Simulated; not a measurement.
# Rb2NaScCl6: the cost of one run

Method: DFT PBE, scalar-relativistic, plane waves, PAW.

### Step 1. The system as given

Symmetry: Fm-3m, No. 225, cubic system. The conventional cell has a = 10.381 Å, b = 10.381 Å, c = 10.381 Å, α = 90.00°, β = 90.00°, γ = 90.00°. Rb (site symmetry -43m) has 12 Cl at 3.67 Å as nearest neighbours. Around Na (site symmetry m-3m) lie 6 Cl at 2.71 Å. Around Sc (site symmetry m-3m) lie 6 Cl at 2.49 Å. Cl (site symmetry 4mm) has 1 Sc at 2.49 Å and 1 Na at 2.71 Å as nearest neighbours.

As a file:

```xyz
10
Lattice="0.0000 5.1907 5.1907 5.1907 0.0000 5.1907 5.1907 5.1907 0.0000" Properties=species:S:1:pos:R:3 pbc="T T T"
Rb    7.7860    7.7860    7.7860
Rb    2.5953    2.5953    2.5953
Na    5.1907    5.1907    5.1907
Sc    0.0000    0.0000    0.0000
Cl    2.4855    5.1907    5.1907
Cl    5.1907    5.1907    2.4855
Cl    7.8959    5.1907    5.1907
Cl    5.1907    2.4855    5.1907
Cl    5.1907    7.8959    5.1907
Cl    5.1907    5.1907    7.8959
```

The structure comes from the Materials Project (structure only).

(A quick probe on a coarse mesh, which set the mesh and smearing, is not shown.)

### Step 3. Relaxing cell and atoms

File input.yaml:

```yaml
crystal:
  lattice:
    - [0.0, 5.19067915, 5.19067915]
    - [5.19067915, 0.0, 5.19067915]
    - [5.19067915, 5.19067915, 0.0]
  atoms:
    - { symbol: Rb, position: [0.75, 0.75, 0.75] }
    - { symbol: Rb, position: [0.25, 0.25, 0.25] }
    - { symbol: Na, position: [0.5, 0.5, 0.5] }
    - { symbol: Sc, position: [0.0, 0.0, 0.0] }
    - { symbol: Cl, position: [0.76058161, 0.23941839, 0.23941839] }
    - { symbol: Cl, position: [0.23941839, 0.23941839, 0.76058161] }
    - { symbol: Cl, position: [0.23941839, 0.76058161, 0.76058161] }
    - { symbol: Cl, position: [0.23941839, 0.76058161, 0.23941839] }
    - { symbol: Cl, position: [0.76058161, 0.23941839, 0.76058161] }
    - { symbol: Cl, position: [0.76058161, 0.76058161, 0.23941839] }
basis:
  ecutwfc: 420
kpoints:
  mp_grid: { grid: [4, 4, 4] }
hamiltonian:
  xc: pbe
scf:
  occupations: { method: gaussian, width: 0.02 }
output:
  forces: true
  stress: true
  eigenvalues: true
relax:
  adjacent_minimum: "off"
  f_tol: 0.005
  max_steps: 80
  cell: { stress_tol: 0.05 }
```

The run is started by

```console
dft run input.yaml --threads 2 --pin off --max-ram 5120MiB --backend cpu --events-out ev --progress --plain --runs-dir out
```

Q: Estimate wall time and peak memory on 2 threads of AMD EPYC (Zen 3), shared host.

About 56 s, with a peak of 0.65 GiB.
